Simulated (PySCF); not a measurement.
# GeF2 (SMILES [F][Ge][F]) at FCI/STO-3G

What is the vertical ionisation energy of GeF2 at FCI/STO-3G? 

The results are computed with PySCF 2.14.0.

6 further runs of the same task are left out: 6 set aside as unsound or not needed.

### 1 Starting point

GeF2: 3 atoms, total charge 0, spin state singlet. SMILES: `[F][Ge][F]`. Geometry: a GFN2-xTB relaxation, a rough one for these elements and not checked as a minimum.

Bond lengths: Ge1–F2 1.800 Å, Ge1–F3 1.798 Å. Angles: F2–Ge1–F3 94.7°.

### 2 A single-point energy at FCI/STO-3G

The input, calc.py:

```python
from pyscf import gto, scf, mcscf
from pyscf import fci

mol = gto.M(
    atom='''
Ge   0.004500  -0.007920  -0.812340
F    1.320810  -0.018750   0.415140
F   -1.325320   0.026670   0.397200
''',
    basis='sto-3g',
    verbose=3,
    spin=0,
    max_memory=1860,
)

calc0 = scf.RHF(mol)
calc0.conv_tol = 1e-10
calc0.kernel()
if not calc0.converged:
    calc0 = calc0.newton().run(calc0.mo_coeff, calc0.mo_occ)

cas = mcscf.CASCI(calc0, calc0.mo_coeff.shape[-1] - 11, (mol.nelec[0] - 11, mol.nelec[1] - 11))  # full CI above the frozen core
cas.fcisolver = fci.direct_spin0.FCI(mol)  # even spin states alone
cas.kernel()
print('<S^2> = %.4f' % cas.fcisolver.spin_square(cas.ci, cas.ncas, cas.nelecas)[0])
etot = cas.e_tot
print(f'total energy: {etot:.8f} hartree')
```

Launch:

```bash
OMP_NUM_THREADS=1 python calc.py
```

Output:

```text
converged SCF energy = -2247.80763756089
CASCI E = -2247.91377179161  E(CI) = -205.242565161017  S^2 = 0.0000000
<S^2> = 0.0000
total energy: -2247.91377179 hartree
```

It took 5.4 s on 1 thread of AMD EPYC 9R45 (Zen 5), shared host; peak memory 0.22 GiB.

### 3 The doublet cation, same level

The input, start.xyz:

```xyz
3
F2Ge
Ge     0.004500    -0.007920    -0.812340
F      1.320810    -0.018750     0.415140
F     -1.325320     0.026670     0.397200
```

The input, calc.py:

```python
from pyscf import gto, mcscf

mol = gto.M(
    atom='start.xyz',
    verbose=4,
    spin=1,
    basis='sto-3g',
    charge=1,
    max_memory=1860,
)

mf = mol.ROHF()
mf.conv_tol = 1e-10
mf.kernel()
if not mf.converged:
    mf = mf.newton().run(mf.mo_coeff, mf.mo_occ)

cas = mcscf.CASCI(mf, mf.mo_coeff.shape[-1] - 11, (mol.nelec[0] - 11, mol.nelec[1] - 11))  # full CI above the frozen core
cas.fix_spin_(ss=0.75)
cas.kernel()
energy = cas.e_tot
print('Final energy', energy)
```

Launch:

```bash
OMP_NUM_THREADS=1 python calc.py
```

Output:

```text
PySCF version 2.14.0

[INPUT] num. atoms = 3
[INPUT] num. electrons = 49
[INPUT] charge = 1
[INPUT] spin (= nelec alpha-beta = 2S) = 1
[INPUT] symmetry False subgroup None
[INPUT] Mole.unit = angstrom
[INPUT] Symbol           X                Y                Z      unit          X                Y                Z       unit  Magmom
[INPUT]  1 Ge     0.004500000000  -0.007920000000  -0.812340000000 AA    0.008503767561  -0.014966630907  -1.535100120029 Bohr   0.0
[INPUT]  2 F      1.320810000000  -0.018750000000   0.415140000000 AA    2.495969162587  -0.035432364836   0.784500903352 Bohr   0.0
[INPUT]  3 F     -1.325320000000   0.026670000000   0.397200000000 AA   -2.504491827409   0.050398995742   0.750599216677 Bohr   0.0

nuclear repulsion = 185.635829658729
number of shells = 14
number of NR pGTOs = 84
number of NR cGTOs = 28
basis = sto-3g
ecp = {}

******** <class 'pyscf.scf.rohf.ROHF'> ********
method = ROHF
initial guess = minao
damping factor = 0
level_shift factor = 0
DIIS = <class 'pyscf.scf.diis.CDIIS'>
diis_start_cycle = 1
diis_space = 8
diis_damp = 0
SCF conv_tol = 1e-10
SCF conv_tol_grad = None
SCF max_cycles = 50
direct_scf = True
direct_scf_tol = 1e-13
num. doubly occ = 24  num. singly occ = 1
Set gradient conv threshold to 1e-05
init E= -2244.67791704713
  HOMO = -0.574224110143935  LUMO = -0.25743390162825  gap/eV = 8.62030
cycle= 1 E= -2247.43892851097  delta_E= -2.76  |g|= 0.412  |ddm|= 1.57
  HOMO = -0.46297741807399  LUMO = -0.175385863478452  gap/eV = 7.82576
cycle= 2 E= -2247.49295170458  delta_E= -0.054  |g|= 0.325  |ddm|= 0.964
  HOMO = -0.466530729051586  LUMO = -0.146314050111537  gap/eV = 8.71354
cycle= 3 E= -2247.54541584986  delta_E= -0.0525  |g|= 0.0413  |ddm|= 0.397
  HOMO = -0.451288911399126  LUMO = -0.144377505698032  gap/eV = 8.35148
cycle= 4 E= -2247.54760355216  delta_E= -0.00219  |g|= 0.0196  |ddm|= 0.09
  HOMO = -0.449622067608144  LUMO = -0.143809996654733  gap/eV = 8.32157
cycle= 5 E= -2247.54843263512  delta_E= -0.000829  |g|= 0.0072  |ddm|= 0.0794
  HOMO = -0.449164488669198  LUMO = -0.143635864756682  gap/eV = 8.31386
cycle= 6 E= -2247.548575851  delta_E= -0.000143  |g|= 0.00427  |ddm|= 0.0319
  HOMO = -0.449789642742108  LUMO = -0.143755883548458  gap/eV = 8.32760
cycle= 7 E= -2247.54862954165  delta_E= -5.37e-05  |g|= 0.00188  |ddm|= 0.0237
  HOMO = -0.450211179344619  LUMO = -0.143821356656456  gap/eV = 8.33729
cycle= 8 E= -2247.54863925418  delta_E= -9.71e-06  |g|= 0.000332  |ddm|= 0.013
  HOMO = -0.450203255920567  LUMO = -0.143791962008538  gap/eV = 8.33788
cycle= 9 E= -2247.54863945699  delta_E= -2.03e-07  |g|= 5.12e-05  |ddm|= 0.00155
  HOMO = -0.450216334213785  LUMO = -0.143805265508378  gap/eV = 8.33787
cycle= 10 E= -2247.54863945981  delta_E= -2.82e-09  |g|= 2.02e-05  |ddm|= 0.000228
  HOMO = -0.450215983484334  LUMO = -0.14380400805207  gap/eV = 8.33789
cycle= 11 E= -2247.54863946065  delta_E= -8.46e-10  |g|= 1.15e-05  |ddm|= 9.47e-05
  HOMO = -0.450215312616274  LUMO = -0.14380385820161  gap/eV = 8.33788
cycle= 12 E= -2247.54863946102  delta_E= -3.66e-10  |g|= 4.74e-06  |ddm|= 6.04e-05
  HOMO = -0.450215325452164  LUMO = -0.143803775615216  gap/eV = 8.33788
cycle= 13 E= -2247.54863946108  delta_E= -6.28e-11  |g|= 1.85e-06  |ddm|= 2.85e-05
  HOMO = -0.450215370064382  LUMO = -0.143803941451657  gap/eV = 8.33788
Extra cycle  E= -2247.54863946109  delta_E= -5.46e-12  |g|= 9.63e-07  |ddm|= 3.98e-06
converged SCF energy = -2247.54863946109

******** <class 'pyscf.mcscf.casci.CASCI'> ********
CAS (14e+13e, 17o), ncore = 11, nvir = 0
natorb = False
canonicalization = True
sorting_mo_energy = False
******** <class 'pyscf.fci.addons.SpinPenaltyFCISolver'> ********
max. cycles = 200
conv_tol = 1e-08
davidson only = True
linear dependence = 1e-12
level shift = 0.001
max iter space = 12
nroots = 1
pspace_size = 400
spin = None
Density matrix diagonal elements [1.99753991 1.9971434  1.9992948  1.99989387 1.99990036 1.99979239
 1.99901389 1.96502852 1.94543694 1.9178128  1.94390335 1.95356188
 1.92915318 1.08194047 0.11641144 0.07040195 0.08377086]
CASCI converged
CASCI E = -2247.68936463691  E(CI) = -205.009047611495  S^2 = 0.7500000
Final energy -2247.6893646369135
```

Wall time 41 s (1 thread of AMD EPYC 9R45 (Zen 5), shared host); peak memory 0.47 GiB.

### 4 What came out

At FCI/STO-3G, 11 core orbitals frozen:

| quantity | value |
| --- | --- |
| singlet GeF2: total energy | -2247.91377 Eh |
| singlet GeF2: dipole moment (Hartree–Fock density) | 1.20 D |
| singlet GeF2: HOMO energy (Hartree–Fock orbitals) | -7.18 eV |
| singlet GeF2: LUMO energy (Hartree–Fock orbitals) | 4.85 eV |
| singlet GeF2: HOMO–LUMO gap (Hartree–Fock orbitals) | 12.03 eV |
| singlet GeF2: correlation energy (11 core orbitals frozen) | -106.1 mEh |
| doublet cation: total energy | -2247.68936 Eh |
| doublet cation: correlation energy (11 core orbitals frozen) | -140.7 mEh |
| vertical ionisation energy (to the doublet cation) | 6.106 eV |

**Reading.** The vertical ionisation energy comes to 6.11 eV (141 kcal/mol). In a minimal basis such a difference can be off by several eV, whatever the method.
